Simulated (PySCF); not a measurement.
# C₅H₈FNO: runs on many settings, part 2 of 2

PySCF 2.14.0. Atoms count from 0. The steps go on from the part before.

### 5 J couplings: OPBE/pcSseg-1

The job: settings as JSON, then the geometry in Å.

```
{"job": {"kind": "j", "xc": "OPBE", "basis": "pcSseg-1"}, "charge": 0, "multiplicity": 1}
C      2.316623     0.453792    -0.453047
O      0.969369     0.801690    -0.669975
C      0.097339     0.287888     0.290683
C     -0.296345    -1.211186     0.225387
C     -1.774531    -0.807838     0.356683
F     -2.638014    -1.409327    -0.513729
C     -1.374122     0.619010     0.046170
N     -2.038508     1.580738    -0.375197
H      2.666943     0.823834     0.518448
H      2.885691     0.926202    -1.250908
H      2.462279    -0.630960    -0.493411
H      0.414240     0.580764     1.304865
H     -0.099125    -1.625694    -0.761051
H      0.099886    -1.864471     0.998011
H     -2.195475    -0.934256     1.359821
H     -1.503851     2.418756    -0.594159
```

Level: OPBE/pcSseg-1 indirect spin-spin coupling, non-relativistic, gas phase.

What it wrote:

```text
coarse grid: 13624 points
cycle   1  E = -424.6858619964  dE =  1.007e+00  |g| = 7.765e-01  |ddm| = 3.676e+00
cycle   2  E = -424.3686623087  dE =  3.172e-01  |g| = 1.498e+00  |ddm| = 2.442e+00
cycle   3  E = -424.7842476340  dE = -4.156e-01  |g| = 2.832e-01  |ddm| = 1.767e+00
cycle   4  E = -424.8016490811  dE = -1.740e-02  |g| = 1.029e-01  |ddm| = 3.034e-01
cycle   5  E = -424.8036343145  dE = -1.985e-03  |g| = 4.442e-02  |ddm| = 1.179e-01
cycle   6  E = -424.8040302665  dE = -3.960e-04  |g| = 7.993e-03  |ddm| = 4.159e-02
cycle   7  E = -424.8040430215  dE = -1.275e-05  |g| = 2.409e-03  |ddm| = 8.592e-03
cycle   8  E = -424.8040442907  dE = -1.269e-06  |g| = 6.165e-04  |ddm| = 2.889e-03
final grid: 132824 points
cycle   9  E = -424.8555811250  dE = -1.492e-04  |g| = 2.903e-02  |ddm| = 7.306e-02
cycle  10  E = -424.8552119009  dE =  3.692e-04  |g| = 5.401e-02  |ddm| = 6.131e-02
cycle  11  E = -424.8557210165  dE = -5.091e-04  |g| = 4.424e-03  |ddm| = 4.390e-02
cycle  12  E = -424.8557249783  dE = -3.962e-06  |g| = 1.143e-03  |ddm| = 5.214e-03
cycle  13  E = -424.8557251278  dE = -1.495e-07  |g| = 7.446e-04  |ddm| = 1.433e-03
cycle  14  E = -424.8557252571  dE = -1.293e-07  |g| = 1.161e-04  |ddm| = 6.780e-04
cycle  15  E = -424.8557252594  dE = -2.355e-09  |g| = 4.937e-05  |ddm| = 1.365e-04
cycle  16  E = -424.8557252599  dE = -4.526e-10  |g| = 8.809e-06  |ddm| = 4.946e-05
converged SCF energy = -424.8557252599

Indirect spin-spin couplings (Hz)
  i      j    bonds     total        FC       PSO       DSO        SD
  0 C    1 O    1     17.455    17.971    -0.401    -0.116         -
  0 C    2 C    2     -2.671    -2.382    -0.281    -0.008         -
  0 C    3 C    3      0.717     0.729    -0.015     0.003         -
  0 C    4 C    4      0.321     0.288     0.089    -0.057         -
  0 C    5 F    5      0.528     0.410     0.382    -0.210    -0.054
  0 C    6 C    3      4.399     4.379     0.088    -0.068         -
  0 C    7 N    4     -0.242    -0.225    -0.057     0.030     0.010
  0 C    8 H    1    135.686   134.513     0.375     0.798         -
  0 C    9 H    1    139.625   138.530     0.343     0.751         -
  0 C   10 H    1    137.337   136.176     0.351     0.810         -
  0 C   11 H    3      2.788     2.782    -0.033     0.039         -
  0 C   15 H    5      0.603     0.618     0.147    -0.161         -
  1 O    2 C    1     24.013    23.440     0.736    -0.162         -
  1 O    3 C    2     -0.681    -0.748     0.074    -0.006         -
  1 O    4 C    3     -4.548    -4.581     0.013     0.021         -
  1 O    5 F    4      1.606     0.241     1.362     0.092    -0.089
  1 O    6 C    2     -6.414    -6.621     0.243    -0.036         -
  1 O    7 N    3      0.620     0.842    -0.205    -0.001    -0.015
  1 O    8 H    2     -1.693    -1.145    -0.678     0.130         -
  1 O    9 H    2    -11.387   -10.713    -0.735     0.062         -
  1 O   10 H    2     -2.030    -1.482    -0.672     0.124         -
  1 O   11 H    2     -2.805    -2.413    -0.465     0.073         -
  1 O   12 H    3     -2.282    -2.241     0.053    -0.094         -
  1 O   13 H    3      0.018    -0.012    -0.126     0.157         -
  1 O   14 H    4      0.462     0.387    -0.121     0.196         -
  2 C    3 C    1     38.755    38.564    -0.104     0.295         -
  2 C    4 C    2     17.075    16.941     0.009     0.125         -
  2 C    5 F    3     13.326    15.332    -1.746    -0.227    -0.033
  2 C    6 C    1     40.918    41.273    -0.709     0.353         -
  2 C    7 N    2      0.081     0.185     0.133     0.019    -0.256
  2 C    8 H    3      1.836     1.858    -0.112     0.090         -
  2 C    9 H    3      9.006     9.122     0.419    -0.535         -
  2 C   10 H    3      1.137     1.173    -0.112     0.075         -
  2 C   11 H    1    149.105   147.803    -0.057     1.359         -
  2 C   12 H    2     -5.002    -5.174     0.092     0.079         -
  2 C   13 H    2     -0.594    -0.600     0.033    -0.027         -
  2 C   14 H    3      0.171     0.143     0.102    -0.074         -
  2 C   15 H    3     10.092    10.173    -0.125     0.044         -
  3 C    4 C    1     41.747    41.785    -0.334     0.296         -
  3 C    5 F    2     18.103    14.907     1.232    -0.034     1.999
  3 C    6 C    2     -2.569    -2.515    -0.164     0.110         -
  3 C    7 N    3     -2.138    -2.206    -0.017     0.039     0.045
  3 C    8 H    4      0.563     0.578     0.085    -0.100         -
  3 C    9 H    4     -0.267    -0.222     0.232    -0.277         -
  3 C   10 H    4      0.280     0.204    -0.231     0.307         -
  3 C   11 H    2     -2.036    -2.073     0.045    -0.008         -
  3 C   12 H    1    149.598   147.849     0.680     1.069         -
  3 C   13 H    1    141.164   139.361     0.833     0.970         -
  3 C   14 H    2     -2.160    -2.143     0.070    -0.087         -
  3 C   15 H    4     -1.146    -1.069     0.304    -0.381         -
  4 C    5 F    1   -258.326  -288.737    14.743     0.937    14.731
  4 C    6 C    1     55.557    55.868    -0.666     0.355         -
  4 C    7 N    2     -8.492    -8.469     0.040     0.010    -0.073
  4 C   10 H    5     -0.183    -0.158     0.093    -0.118         -
  4 C   11 H    3     -0.511    -0.546     0.047    -0.012         -
  4 C   12 H    2     -5.900    -6.035     0.068     0.067         -
  4 C   13 H    2     -0.538    -0.496    -0.017    -0.026         -
  4 C   14 H    1    160.181   159.271    -0.421     1.330         -
  4 C   15 H    3     16.226    16.401     0.339    -0.514         -
  5 F    6 C    2     10.929    13.868    -3.798     0.062     0.797
  5 F    7 N    3      2.030    -0.645     2.277     0.027     0.371
  5 F    9 H    6      0.449     0.466     0.801    -0.784    -0.033
  5 F   11 H    4     -2.687    -1.614     0.494    -1.532    -0.036
  5 F   12 H    3     16.972    16.097     1.048     0.427    -0.601
  5 F   13 H    3      4.915     4.281     1.806    -1.203     0.032
  5 F   14 H    2     43.070    38.780     8.578    -0.894    -3.393
  5 F   15 H    4     -2.293    -1.893     0.689    -1.588     0.499
  6 C    7 N    1    -14.661   -20.478     7.294    -0.083    -1.394
  6 C    8 H    4     -0.266    -0.237     0.153    -0.182         -
  6 C   10 H    4     -0.297    -0.268     0.174    -0.204         -
  6 C   11 H    2     -4.514    -4.649    -0.008     0.144         -
  6 C   12 H    3      0.413     0.506    -0.086    -0.007         -
  6 C   13 H    3     10.822    11.009     0.153    -0.341         -
  6 C   14 H    2     -3.722    -3.827     0.028     0.077         -
  6 C   15 H    2     -7.751    -4.729    -2.458    -0.564         -
  7 N   11 H    3     -1.586    -1.491    -0.117     0.121    -0.098
  7 N   13 H    4     -0.516    -0.659    -0.073     0.191     0.025
  7 N   14 H    3     -0.774    -0.869     0.021     0.102    -0.028
  7 N   15 H    1    -51.632   -50.607    -0.645    -0.275    -0.105
  8 H    9 H    2    -11.623   -11.379     2.342    -2.586         -
  8 H   10 H    2     -8.338    -8.164     2.178    -2.352         -
  8 H   11 H    4      0.892     0.618    -1.512     1.786         -
  8 H   12 H    5     -0.226    -0.061     0.786    -0.951         -
  9 H   10 H    2    -11.474   -11.246     2.317    -2.545         -
  9 H   11 H    4     -0.772    -0.480     1.458    -1.750         -
  9 H   14 H    6     -0.278    -0.101     1.016    -1.194         -
 10 H   11 H    4      0.757     0.854     0.349    -0.446         -
 10 H   13 H    5      0.442     0.317    -0.800     0.926         -
 11 H   12 H    3      5.271     5.556     2.040    -2.324         -
 11 H   13 H    3      4.828     4.742    -0.281     0.367         -
 11 H   14 H    4      2.481     2.432    -0.133     0.182         -
 11 H   15 H    4     -1.807    -1.690     0.297    -0.413         -
 12 H   13 H    2    -13.743   -13.794     2.145    -2.094         -
 12 H   14 H    3      4.999     5.324     2.096    -2.421         -
 12 H   15 H    5     -0.188     0.048     0.956    -1.193         -
 13 H   14 H    3      5.651     5.597    -0.153     0.207         -
 13 H   15 H    5     -0.477    -0.192     1.378    -1.663         -
 14 H   15 H    4     -2.584    -2.218     1.587    -1.953         -
```

Run time: 58 s. Hardware: 1 thread of Arm Neoverse N1, shared host; peak memory 0.68 GiB.

The basis is not made for couplings: without tight functions at the nuclei these values are rough.

In short: J(C4,F5) -258.3 Hz, J(C4,H14) 160.2 Hz, J(C3,H12) 149.6 Hz (means over like pairs).

### 6 Nuclear shieldings: PW91/MINI

Same as in step 5 but for these lines:

```diff
@@ -1,2 +1,2 @@
-{"job": {"kind": "j", "xc": "OPBE", "basis": "pcSseg-1"}, "charge": 0, "multiplicity": 1}
+{"job": {"kind": "nmr", "xc": "PW91", "basis": "MINI", "pop": true, "scf": {"aux": "def2-universal-jkfit"}}, "charge": 0, "multiplicity": 1}
 C      2.316623     0.453792    -0.453047
```

Level: GIAO PW91/MINI NMR shielding, non-relativistic, gas phase.

What it wrote:

```text
final grid: 132824 points
cycle   1  E = -421.5899242152  dE =  1.413e+00  |g| = 6.047e-01  |ddm| = 6.170e+00
cycle   2  E = -421.1191035008  dE =  4.708e-01  |g| = 1.459e+00  |ddm| = 3.113e+00
cycle   3  E = -421.7006293081  dE = -5.815e-01  |g| = 1.818e-01  |ddm| = 2.211e+00
cycle   4  E = -421.7100368988  dE = -9.408e-03  |g| = 7.352e-02  |ddm| = 3.740e-01
cycle   5  E = -421.7115600543  dE = -1.523e-03  |g| = 1.971e-02  |ddm| = 1.130e-01
cycle   6  E = -421.7116819772  dE = -1.219e-04  |g| = 3.444e-03  |ddm| = 3.723e-02
cycle   7  E = -421.7116861387  dE = -4.161e-06  |g| = 5.711e-04  |ddm| = 7.026e-03
cycle   8  E = -421.7116862521  dE = -1.134e-07  |g| = 1.420e-04  |ddm| = 1.240e-03
cycle   9  E = -421.7116862590  dE = -6.932e-09  |g| = 4.162e-05  |ddm| = 3.500e-04
cycle  10  E = -421.7116862597  dE = -6.398e-10  |g| = 4.832e-06  |ddm| = 9.369e-05
converged SCF energy = -421.7116862597

GIAO shielding tensors (ppm)
atom      isotropic    diamagn.    paramagn.     s11        s22        s33       span
  0 C      159.597     240.319     -80.722    132.855    139.534    206.402     73.548
  1 O      354.173     370.685     -16.512    285.030    360.657    416.833    131.803
  2 C      149.862     232.105     -82.243    117.504    141.476    190.606     73.102
  3 C      185.368     236.490     -51.122    174.008    184.792    197.304     23.296
  4 C      146.962     241.479     -94.517    113.679    142.598    184.609     70.930
  5 F      393.457     453.942     -60.485    283.883    429.082    467.406    183.523
  6 C      100.463     245.678    -145.215     29.735    119.989    151.666    121.931
  7 N      -78.357     312.773    -391.130   -547.412      9.364    302.977    850.389
  8 H       28.013      25.910       2.103     23.654     25.373     35.013     11.359
  9 H       27.265      26.688       0.577     22.142     24.360     35.294     13.152
 10 H       27.785      24.578       3.207     22.565     26.780     34.009     11.445
 11 H       26.944      24.935       2.008     22.513     26.190     32.128      9.614
 12 H       28.237      24.068       4.169     23.336     27.762     33.613     10.277
 13 H       27.790      26.420       1.371     22.538     25.797     35.035     12.497
 14 H       25.312      26.966      -1.654     20.973     23.971     30.992     10.019
 15 H       16.008      24.848      -8.840      4.703     20.697     22.623     17.920
```

Run time: 14 s. Hardware: 1 thread of Arm Neoverse N1, shared host; peak memory 0.38 GiB.

In short: δ C6 118.4, C4 71.9, C2 69.0, C0 59.2, H15 14.59, H14 5.29 ppm.

### 7 Run by run: NMR shifts

Shifts (ppm) of some atoms, chosen among heavy atoms and hydrogens apart, with basis size and wall time:

```csv
run,C6,C4,H15,H12,O1,F5,N7,functions,time
PBE0/def2-SVP,174.7,85.4,11.53,1.89,34.8,-186.2,326.1,152,30 s
PW91/MINI,118.4,71.9,14.59,2.36,11.1,-217.4,371.7,48,14 s
```

### 8 Run by run: spin-spin couplings

Couplings (Hz), each a mean over the pairs like the one named, with basis size and wall time:

```csv
run,C4–F5,C4–H14,C2–H11,C3–H12,C3–H13,C0–H8,C4–C6,functions,time
PBE0/6-311G**,-255.6,142.6,133.1,127.9,129.4,128.0,45.3,192,73 s
OPBE/pcSseg-1,-258.3,160.2,149.1,149.6,141.2,137.5,55.6,176,58 s
```

### 9 Outcome

The summary covers parts 1 to 2.

```
                                                              quantity                                            value
                                           lowest singlet (PBE0/3-21G)                      4.72 eV (262 nm), f = 0.005
                                ¹³C shifts against TMS (PBE0/def2-SVP)                174.7, 85.4, 75.1, 54.9, 30.9 ppm
¹H shifts against TMS (PBE0/def2-SVP, means over atoms taken as alike)          11.53, 5.14, 3.64, 3.24, 2.43, 1.89 ppm
                                ¹⁷O shifts against H2O (PBE0/def2-SVP)                                         34.8 ppm
                              ¹⁹F shifts against CFCl3 (PBE0/def2-SVP)                                       -186.2 ppm
                                ¹⁵N shifts against NH3 (PBE0/def2-SVP)                                        326.1 ppm
                         largest coupling of the table (PBE0/6-311G**)                         ¹J(C,F) C4–F5, -255.6 Hz
                                              range of the shift of C6                               118.4 to 174.7 ppm
                               range of J(C4,F5), mean over like pairs                              -258.3 to -255.6 Hz
                                         property runs in this session  5, of which 0 failed and 1 gave unsound results
```

Single values in the summary come from the first sound run of each kind (PBE0/3-21G; PBE0/def2-SVP; PBE0/6-311G**), which need not be the best level. The first singlet state (HOMO→LUMO 0.99) lies at 4.72 eV and is weak. At PBE0/def2-SVP: Shielding is most anisotropic at N7 (span 643 ppm, paramagnetic term -363 ppm). Of the pairs tabulated at PBE0/6-311G**, C4–F5 couples most strongly (-255.6 Hz; Fermi contact -290.9 Hz). Couplings across rotatable bonds belong to this one conformer; where others are populated, the observed values are averages. Across the 2 runs the shift of C6 moves most, between 118.4 (PW91/MINI) and 174.7 ppm (PBE0/def2-SVP). A minimal basis is unusable for shieldings, so that end is no result. The coupling C4–F5, as a mean over pairs of its kind, runs from -258.3 Hz (OPBE/pcSseg-1) to -255.6 Hz (PBE0/6-311G**). Couplings from bases without tight functions are rough.
